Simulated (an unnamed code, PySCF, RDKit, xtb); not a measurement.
# Isomers of C4H6BN, a sample narrowed down

A sample of isomers of C4H6BN is drawn. Aim: find which of them has the lowest free energy at 298.15 K, then its properties. The sample is small against all isomers, and the most stable one of this formula need not be in it.

The funnel: GFN2-xTB relaxations, single points with a density functional, relaxations at B3LYP-D3(BJ)/def2-SVP, harmonic vibrations (at GFN2-xTB), and a last energy at a higher level. All values are calculated.

**1. Candidates**

Isomers were taken from a list of plausible structures; this is a sample, not all of them. That gives 3 candidates.

```tsv
label	SMILES	spin
c581	NC1=CBC=C1	singlet
c630	NC1=CC=CB1	singlet
c778	NB1C=CC=C1	singlet
```

Candidates are built by distance geometry, with a force field where one applies, in up to four conformers (letters a to d).

**2. Cheap relaxation of all starts**

All 3 starts are relaxed the same way. One of them, c778a (taken from a list of positional isomers, embedded by distance geometry and UFF), in full:

start.xyz reads:

```xyz
12
c778a
C     -0.958433    -0.269614    -0.301734
C     -2.054082    -0.521020     0.436204
C     -3.121581     0.381609     0.187320
C     -2.805468     1.275804    -0.781653
B     -1.367219     0.945867    -1.283586
N     -0.450521     1.935358    -1.798857
H     -0.900212     2.515373    -2.533041
H     -0.156481     2.598933    -1.006384
H      0.009218    -0.686463    -0.288340
H     -1.997523    -1.255186     1.193051
H     -4.059706     0.384898     0.749851
H     -3.447599     2.044483    -1.106465
```

The run is started by

```console
$ xtb start.xyz --gfn 2 --opt
```

The log of the run, shortened:

```text
* xtb version 6.7.1
[...]
          :  # basis functions                  30          :
[...]
          :  # electrons                        30          :
[...]
          :  Hamiltonian                  GFN2-xTB          :
[...]
          :  net charge                          0          :
          :  unpaired electrons                  0          :
[...]
   *** convergence criteria satisfied after 13 iterations ***
[...]
   *** GEOMETRY OPTIMIZATION CONVERGED AFTER 23 ITERATIONS ***
[...]
   *** convergence criteria satisfied after 3 iterations ***
[...]
         ::                     SUMMARY                     ::
         :::::::::::::::::::::::::::::::::::::::::::::::::::::
         :: total energy             -15.724808889584 Eh    ::
         :: gradient norm              0.000257061533 Eh/a0 ::
         :: HOMO-LUMO gap              2.373304069211 eV    ::
         ::.................................................::
         :: SCC energy               -15.998214345456 Eh    ::
         :: -> isotropic ES            0.031661915268 Eh    ::
         :: -> anisotropic ES          0.006142022945 Eh    ::
         :: -> anisotropic XC          0.010651463137 Eh    ::
         :: -> dispersion             -0.007086521447 Eh    ::
         :: repulsion energy           0.273405455872 Eh    ::
         :: add. restraining           0.000000000000 Eh    ::
         :: total charge               0.000000000000 e     ::
         :::::::::::::::::::::::::::::::::::::::::::::::::::::
[...]
        15        2.0000           -0.3522303              -9.5847 (HOMO)
        16                         -0.2650130              -7.2114 (LUMO)
[...]
     #   Z          covCN         q      C6AA      α(0)
     1   6 C        2.850    -0.128    31.267     9.165
     2   6 C        2.967    -0.035    28.859     8.812
     3   6 C        2.967    -0.035    28.859     8.812
     4   6 C        2.850    -0.128    31.268     9.165
     5   5 B        2.726     0.252    17.650     7.039
     6   7 N        2.561    -0.302    27.792     7.829
     7   1 H        0.860     0.164     1.311     1.794
     8   1 H        0.860     0.164     1.311     1.794
     9   1 H        0.926     0.010     2.895     2.661
    10   1 H        0.926     0.014     2.818     2.625
    11   1 H        0.926     0.014     2.818     2.625
    12   1 H        0.926     0.010     2.895     2.661
[...]
     #   Z sym  total        # sym  WBO       # sym  WBO       # sym  WBO
 ---------------------------------------------------------------------------
     1   6 C    3.966 --     2 C    1.877     9 H    0.976     5 B    0.971
                             4 C    0.103
     2   6 C    3.989 --     1 C    1.877     3 C    1.056    10 H    0.971
     3   6 C    3.989 --     4 C    1.877     2 C    1.056    11 H    0.971
     4   6 C    3.966 --     3 C    1.877    12 H    0.976     5 B    0.971
                             1 C    0.103
     5   5 B    3.458 --     6 N    1.414     4 C    0.971     1 C    0.971
     6   7 N    3.407 --     5 B    1.414     8 H    0.957     7 H    0.957
     7   1 H    0.973 --     6 N    0.957
     8   1 H    0.973 --     6 N    0.957
     9   1 H    1.000 --     1 C    0.976
    10   1 H    0.999 --     2 C    0.971
    11   1 H    0.999 --     3 C    0.971
[...]
molecular dipole:
                 x           y           z       tot (Debye)
 q only:        0.552       0.584      -0.561
   full:        0.521       0.551      -0.531       2.353
molecular quadrupole (traceless):
[...]
          | TOTAL ENERGY              -15.724808889584 Eh   |
          | GRADIENT NORM               0.000257061533 Eh/α |
          | HOMO-LUMO GAP               2.373304069211 eV   |
           -------------------------------------------------
[...]
```

**3. Distinct minima at GFN2-xTB**

3 of the 3 relaxations converged. 3 distinct structures remain:

```tsv
label	start	SMILES after	spin	energy (kcal/mol)
c778a	drawn	NB1C=CC=C1	singlet	0.0
c581a	drawn	NC1=CBC=C1	singlet	15.4
c630a	drawn	NC1=CC=CB1	singlet	20.6
```

**4. Screening with a density functional**

A choice of the minima (the low ones first, few conformers of a pattern, up to a cap) and the lowest that fell apart get a single point at r2SCAN-D4/def2-SVP on the tight-binding geometry, and one at HF/STO-3G for comparison. The lowest singlets are also tried as triplets at the same geometry (label ending in t). The first, c778a:

input.yaml reads:

```yaml
crystal:
  periodic: [false, false, false]
  atoms:
    - {symbol: C, position_ang: [-0.915402, -0.051134, -0.154857]}
    - {symbol: C, position_ang: [-2.014664, -0.512246, 0.450091]}
    - {symbol: C, position_ang: [-3.197870, 0.313837, 0.144553]}
    - {symbol: C, position_ang: [-2.897752, 1.333338, -0.666379]}
    - {symbol: B, position_ang: [-1.351509, 1.227666, -0.974260]}
    - {symbol: N, position_ang: [-0.575068, 2.048653, -1.762691]}
    - {symbol: H, position_ang: [-0.935478, 2.849601, -2.254634]}
    - {symbol: H, position_ang: [0.411309, 1.909914, -1.907654]}
    - {symbol: H, position_ang: [0.050881, -0.520082, -0.053978]}
    - {symbol: H, position_ang: [-2.086100, -1.377121, 1.093284]}
    - {symbol: H, position_ang: [-4.168153, 0.077023, 0.556166]}
    - {symbol: H, position_ang: [-3.629801, 2.050592, -1.003275]}
basis:
  gaussian: {orbitals: def2-SVP}
hamiltonian: {xc: {name: r2SCAN}, dispersion: d4}
scf: {lower_state_search: off}
output: {orbitals: {seedname: orbitals}}
```

The run is started by

```console
$ dft run input.yaml --threads 2 --pin off --max-ram 5220MiB --events-out events.jsonl --progress --plain --runs-dir runs
```

The log of the run, shortened:

```text
Warning: RAYON_NUM_THREADS=2 ignored (pool sized by the plan → 2); use --threads N
Functional definition: r2SCAN
  name "r2SCAN"
[...]
1306 factors; their error is unknown
[...]
mean field -6403.46216500 eV, -235.3228941413 hartree, gradient 1.9e-6 eV, S^2 0.000000; 0 other end points of the search recorded, 0 dependent functions left out
reference -6403.46217542 eV, -235.3228945242 hartree; 21, 21 occupied and 93, 93 virtual orbitals, 1306 factors
Total energy: -6403.52895712 eV, -235.3253487063 hartree
Checks for a lower state left out: stability, starts, cluster_reference, orbital_swaps, neighbouring_geometries, increment
```

Run time: 1.6 s. Hardware: 2 threads of Intel Xeon at 2.70GHz, shared host; peak memory 0.15 GiB.

Relative energies in kcal/mol, each column from its lowest structure that stays in one piece:

```tsv
label	SMILES	spin	GFN2-xTB	HF/STO-3G	r2SCAN-D4/def2-SVP
c778a	NB1C=CC=C1	singlet	0.0	0.0	0.0
c581a	NC1=CBC=C1	singlet	15.4	39.7	31.7
c630a	NC1=CC=CB1	singlet	20.6	48.2	39.6
c778at	NB1C=CC=C1	triplet	–	–	43.5
c630at	NC1=CC=CB1	triplet	–	–	53.8
c581at	NC1=CBC=C1	triplet	–	–	63.8
```

**5. Third filter: density-functional geometries**

3 candidates are relaxed at B3LYP-D3(BJ)/def2-SVP (chosen among the lowest in one piece). The first, c778a:

input.yaml, as its differences from that of step 4:

```diff
@@ -1 +1,3 @@
+basis:
+  gaussian: {orbitals: def2-SVP}
 crystal:
@@ -15,6 +17,4 @@
     - {symbol: H, position_ang: [-3.629801, 2.050592, -1.003275]}
-basis:
-  gaussian: {orbitals: def2-SVP}
-hamiltonian: {xc: {name: r2SCAN}, dispersion: d4}
-scf: {lower_state_search: off}
-output: {orbitals: {seedname: orbitals}}
+relax: {f_tol: 0.006}
+hamiltonian: {xc: {name: B3LYP}, dispersion: d3bj}
+scf: {lower_state_search: "off"}
```

The run is started by

```console
$ dft run input.yaml --threads 2 --pin off --max-ram 5220MiB --events-out events.jsonl --progress --plain --runs-dir runs
```

The log of the run, shortened:

```text
Warning: RAYON_NUM_THREADS=2 ignored (pool sized by the plan → 2); use --threads N
[...]
Functional definition: B3LYP
  name "B3LYP"
[...]
1325 factors; integrals over basis functions are off by at most 4.9e-4 eV
[...]
mean field -6407.62073381 eV, -235.4757187263 hartree, gradient 6.7e-6 eV, S^2 0.000000; 0 other end points of the search recorded, 0 dependent functions left out
[...]
reference -6407.62097262 eV, -235.4757275022 hartree; 21, 21 occupied and 93, 93 virtual orbitals, 1325 factors
relax step   1: F+E_penalty+E_count = -6408.08773442 eV  Δ(F+E_penalty+E_count) = +0.000e0 eV  max|allowed force component| = 6.506e-1 eV/Å  Δτ_max = 0.0000 Å  (15 SCF iters, accepted)
[...]
relax step   5: F+E_penalty+E_count = -6408.14532039 eV  Δ(F+E_penalty+E_count) = +6.876e-5 eV  max|allowed force component| = 4.545e-2 eV/Å  Δτ_max = 0.0098 Å  (15 SCF iters, rejected (line search))
[...]
Atom 3 at    -2.913689     1.349825    -0.675427 Å, force    -0.000273     0.001933    -0.001067 eV/Å
Atom 4 at    -1.357527     1.221507    -0.968505 Å, force    -0.003710    -0.003763     0.003854 eV/Å
Atom 5 at    -0.573021     2.050964    -1.764511 Å, force     0.002148     0.002482    -0.001981 eV/Å
Atom 6 at    -0.941373     2.856582    -2.256974 Å, force     0.000961    -0.000090    -0.000257 eV/Å
Atom 7 at     0.420052     1.905925    -1.905903 Å, force    -0.000244     0.000717    -0.000474 eV/Å
Atom 8 at     0.086308    -0.535031    -0.053696 Å, force    -0.001462     0.000557    -0.000455 eV/Å
Atom 9 at    -2.069610    -1.399610     1.106700 Å, force    -0.000649     0.000536     0.000081 eV/Å
Atom 10 at    -4.197459     0.086328     0.557904 Å, force     0.000718    -0.000266     0.000323 eV/Å
Atom 11 at    -3.653861     2.076769    -1.018351 Å, force     0.001425    -0.001396     0.000263 eV/Å
Dipole moment:     0.230211     0.243394    -0.233586 e Å
Checks for a lower state left out: stability, starts, cluster_reference, orbital_swaps, neighbouring_geometries, increment
```

Wall time 14 s (2 threads of Intel Xeon at 2.70GHz, shared host); peak memory 0.25 GiB.

Energy change by step (eV): 0.0000, -0.0543, -0.0576, -0.0577, -0.0576, -0.0578.

After the run. Bond lengths: C1–C2 1.350 Å, C2–C3 1.502 Å, C3–C4 1.350 Å, C1–B5 1.589 Å, C4–B5 1.589 Å, B5–N6 1.392 Å, N6–H7 1.014 Å, N6–H8 1.014 Å, C1–H9 1.093 Å, C2–H10 1.095 Å, C3–H11 1.095 Å, C4–H12 1.093 Å. Some angles: C1–C2–C3 112.1°, C2–C1–B5 105.4°, C2–C3–C4 112.1°, C3–C4–B5 105.4°, C1–B5–C4 104.9°, C1–B5–N6 127.6°, C4–B5–N6 127.6°, C1–C2–H10 126.2°, C3–C2–H10 121.7°, C2–C1–H9 123.3°.

**6. The relaxed candidates**

```tsv
label	spin	r2SCAN-D4/def2-SVP (kcal/mol)	B3LYP-D3(BJ)/def2-SVP, relaxed (kcal/mol)	time
c778a	singlet	0.0	0.0	14 s
c581a	singlet	31.7	32.1	17 s
c630a	singlet	39.6	39.6	21 s
```

c778a: Bond lengths: C1–C2 1.350 Å, C2–C3 1.502 Å, C3–C4 1.350 Å, C1–B5 1.589 Å, C4–B5 1.589 Å, B5–N6 1.392 Å, N6–H7 1.014 Å, N6–H8 1.014 Å, C1–H9 1.093 Å, C2–H10 1.095 Å, C3–H11 1.095 Å, C4–H12 1.093 Å. Some angles: C1–C2–C3 112.1°, C2–C1–B5 105.4°, C2–C3–C4 112.1°, C3–C4–B5 105.4°, C1–B5–C4 104.9°, C1–B5–N6 127.6°, C4–B5–N6 127.6°, C1–C2–H10 126.2°, C3–C2–H10 121.7°, C2–C1–H9 123.3°.

c581a: Bond lengths: C1–C2 1.380 Å, C1–C4 1.516 Å, C3–C4 1.341 Å, C2–B5 1.518 Å, C3–B5 1.622 Å, C1–N6 1.347 Å, N6–H7 1.011 Å, N6–H8 1.012 Å, C2–H9 1.091 Å, B5–H10 1.207 Å, C3–H11 1.093 Å, C4–H12 1.096 Å. Some angles: C1–C2–B5 106.1°, C2–C1–C4 112.3°, C2–C1–N6 129.2°, C4–C1–N6 118.5°, C1–C4–C3 110.0°, C4–C3–B5 106.2°, C2–B5–C3 105.4°, C1–C2–H9 122.4°, B5–C2–H9 131.5°, C1–C4–H12 121.8°.

c630a: Bond lengths: C1–C2 1.369 Å, C2–C3 1.464 Å, C3–C4 1.383 Å, C1–B5 1.648 Å, C4–B5 1.515 Å, C1–N6 1.347 Å, N6–H7 1.011 Å, N6–H8 1.014 Å, C2–H9 1.091 Å, C3–H10 1.098 Å, C4–H11 1.090 Å, B5–H12 1.208 Å. Some angles: C1–C2–C3 108.2°, C2–C1–B5 106.7°, C2–C1–N6 129.6°, B5–C1–N6 123.7°, C2–C3–C4 115.8°, C3–C4–B5 105.4°, C1–B5–C4 104.0°, C1–C2–H9 127.7°, C3–C2–H9 124.1°, C2–C3–H10 120.4°.

**7. Harmonic analysis of the finalists**

The lowest few in one piece go on as finalists. In this search the thermal terms come from GFN2-xTB at its own nearest minimum. The first, c778a:

start.xyz reads:

```xyz
12
c778a
C     -0.893099    -0.061191    -0.154264
C     -2.005754    -0.521699     0.455069
C     -3.210575     0.319673     0.144324
C     -2.913689     1.349825    -0.675427
B     -1.357527     1.221507    -0.968505
N     -0.573021     2.050964    -1.764511
H     -0.941373     2.856582    -2.256974
H      0.420052     1.905925    -1.905903
H      0.086308    -0.535031    -0.053696
H     -2.069610    -1.399610     1.106700
H     -4.197459     0.086328     0.557904
H     -3.653861     2.076769    -1.018351
```

The run is started by

```console
$ xtb start.xyz --gfn 2 --ohess tight
```

The log of the run, shortened:

```text
* xtb version 6.7.1
[...]
          :  # basis functions                  30          :
[...]
          :  # electrons                        30          :
[...]
          :  Hamiltonian                  GFN2-xTB          :
[...]
          :  net charge                          0          :
          :  unpaired electrons                  0          :
[...]
   *** convergence criteria satisfied after 12 iterations ***
[...]
   *** GEOMETRY OPTIMIZATION CONVERGED AFTER 5 ITERATIONS ***
[...]
   *** convergence criteria satisfied after 3 iterations ***
[...]
         ::                     SUMMARY                     ::
         :::::::::::::::::::::::::::::::::::::::::::::::::::::
         :: total energy             -15.724809105097 Eh    ::
         :: gradient norm              0.000126489973 Eh/a0 ::
         :: HOMO-LUMO gap              2.373193502544 eV    ::
         ::.................................................::
         :: SCC energy               -15.998220244637 Eh    ::
         :: -> isotropic ES            0.031662796207 Eh    ::
         :: -> anisotropic ES          0.006140015141 Eh    ::
         :: -> anisotropic XC          0.010651763534 Eh    ::
         :: -> dispersion             -0.007086581042 Eh    ::
         :: repulsion energy           0.273411139540 Eh    ::
         :: add. restraining           0.000000000000 Eh    ::
         :: total charge               0.000000000000 e     ::
         :::::::::::::::::::::::::::::::::::::::::::::::::::::
[...]
        15        2.0000           -0.3522242              -9.5845 (HOMO)
        16                         -0.2650109              -7.2113 (LUMO)
[...]
molecular dipole:
                 x           y           z       tot (Debye)
 q only:        0.552       0.584      -0.560
   full:        0.522       0.552      -0.530       2.353
molecular quadrupole (traceless):
[...]
          | TOTAL ENERGY              -15.724809105095 Eh   |
          | TOTAL ENTHALPY            -15.624521449133 Eh   |
          | TOTAL FREE ENERGY         -15.659288343800 Eh   |
          | GRADIENT NORM               0.000126446164 Eh/α |
[...]
```

**8. Thermal terms of the finalists**

As xtb prints them, at 298.15 K, with its own treatment of low modes:

```tsv
label	SMILES	spin	lowest mode (cm⁻¹)	zero-point (kcal/mol)	G − E (kcal/mol)
c778a	NB1C=CC=C1	singlet	122	58.8	41.1
c581a	NC1=CBC=C1	singlet	129i	56.7	38.8
c630a	NC1=CC=CB1	singlet	229i	56.3	38.3
```

c581a, c630a keep an imaginary mode, so the thermal terms were not taken at a true minimum.

**9. Last filter: a higher level**

Each finalist gets a single point at CCSD(T)/def2-SVP + MP2/def2-TZVPP - MP2/def2-SVP.

c778a, CCSD(T)/def2-SVP:

input.yaml reads:

```yaml
crystal:
  periodic: [false, false, false]
  atoms:
    - symbol: C
      position_ang: [-0.893099, -0.061191, -0.154264]
    - symbol: C
      position_ang: [-2.005754, -0.521699, 0.455069]
    - symbol: C
      position_ang: [-3.210575, 0.319673, 0.144324]
    - symbol: C
      position_ang: [-2.913689, 1.349825, -0.675427]
    - symbol: B
      position_ang: [-1.357527, 1.221507, -0.968505]
    - symbol: "N"
      position_ang: [-0.573021, 2.050964, -1.764511]
    - symbol: H
      position_ang: [-0.941373, 2.856582, -2.256974]
    - symbol: H
      position_ang: [0.420052, 1.905925, -1.905903]
    - symbol: H
      position_ang: [0.086308, -0.535031, -0.053696]
    - symbol: H
      position_ang: [-2.069610, -1.399610, 1.106700]
    - symbol: H
      position_ang: [-4.197459, 0.086328, 0.557904]
    - symbol: H
      position_ang: [-3.653861, 2.076769, -1.018351]
basis:
  gaussian:
    orbitals: def2-SVP
correlation:
  method: ccsd_t
  frozen_orbitals: {H: 0, C: 1, "N": 1, B: 1}
```

The run is started by

```console
$ dft run input.yaml --threads 2 --pin off --max-ram 5220MiB --events-out events.jsonl --progress --plain --runs-dir runs
```

The log of the run, shortened:

```text
Warning: RAYON_NUM_THREADS=2 ignored (pool sized by the plan → 2); use --threads N
Functional definition: HF
  name "HF"
[...]
1183 factors; integrals over basis functions are off by at most 1.3e-3 eV
[...]
mean field -6365.74326429 eV, -233.9367501070 hartree, gradient 3.3e-6 eV, S^2 0.000000; 0 other end points of the search recorded, 0 dependent functions left out; unrestricted orbitals would lower it
6 core orbitals not correlated: weight in the atoms' cores, before any rotation towards them, 1.000 or more for the frozen orbitals, at most 0.000 for the correlated occupied ones
reference -6365.74326429 eV, -233.9367501070 hartree; 15, 15 occupied and 93, 93 virtual orbitals, 1183 factors
second order -20.83025284 eV of doubles, -0.00000000 eV of singles
cycle   1  -21.45354784 eV  change   -6.2e-1 eV  update   1.1e-1
[...]
cycle  10  -22.18707048 eV  change    2.5e-5 eV  update   1.9e-5
perturbative correction -0.87902444 eV, -0.0323035522 hartree
Total energy: -6388.80935920 eV, -234.7844134602 hartree
```

Wall time 11 s (2 threads of Intel Xeon at 2.70GHz, shared host); peak memory 0.64 GiB.

**10. c778a at MP2/def2-TZVPP**

input.yaml reads:

```yaml
crystal:
  periodic: [false, false, false]
  atoms:
    - {symbol: C, position_ang: [-0.893099, -0.061191, -0.154264]}
    - {symbol: C, position_ang: [-2.005754, -0.521699, 0.455069]}
    - {symbol: C, position_ang: [-3.210575, 0.319673, 0.144324]}
    - {symbol: C, position_ang: [-2.913689, 1.349825, -0.675427]}
    - {symbol: B, position_ang: [-1.357527, 1.221507, -0.968505]}
    - {symbol: N, position_ang: [-0.573021, 2.050964, -1.764511]}
    - {symbol: H, position_ang: [-0.941373, 2.856582, -2.256974]}
    - {symbol: H, position_ang: [0.420052, 1.905925, -1.905903]}
    - {symbol: H, position_ang: [0.086308, -0.535031, -0.053696]}
    - {symbol: H, position_ang: [-2.069610, -1.399610, 1.106700]}
    - {symbol: H, position_ang: [-4.197459, 0.086328, 0.557904]}
    - {symbol: H, position_ang: [-3.653861, 2.076769, -1.018351]}
basis:
  gaussian:
    orbitals: def2-TZVPP
correlation:
  method: mp2
  frozen_orbitals: {H: 0, C: 1, "N": 1, B: 1}
```

The run is started by

```console
$ dft run input.yaml --threads 2 --pin off --max-ram 5220MiB --events-out events.jsonl --progress --plain --runs-dir runs
```

The log of the run:

```text
Warning: RAYON_NUM_THREADS=2 ignored (pool sized by the plan → 2); use --threads N
[... 2 set-up lines as earlier in the session ...]
  exchange = exact_x
  correlation = 0
1616 factors; integrals over basis functions are off by at most 1.1e-3 eV
mean field evaluation 1: about -6367.4765 eV, gradient 4.5e1 eV
mean field evaluation 2: about -6367.7562 eV, gradient 4.4e1 eV
mean field evaluation 4: about -6372.7351 eV, gradient 4.3e0 eV
mean field evaluation 8: about -6372.8033 eV, gradient 2.7e-1 eV
mean field -6372.80363945 eV, -234.1962141083 hartree, gradient 1.3e-6 eV, S^2 0.000000; 0 other end points of the search recorded, 0 dependent functions left out; unrestricted orbitals would lower it
mean field evaluation 16: about -6372.7803 eV, gradient 2.5e0 eV
6 core orbitals not correlated: weight in the atoms' cores, before any rotation towards them, 1.000 or more for the frozen orbitals, at most 0.000 for the correlated occupied ones
reference -6372.80363945 eV, -234.1962141083 hartree; 15, 15 occupied and 249, 249 virtual orbitals, 1616 factors
second order -25.37526520 eV of doubles, -0.00000000 eV of singles
Total energy: -6398.17890465 eV, -235.1287379046 hartree
```

Run time: 9.9 s. Hardware: 2 threads of Intel Xeon at 2.70GHz, shared host; peak memory 0.71 GiB.

(Continued in part 2 of 2.)
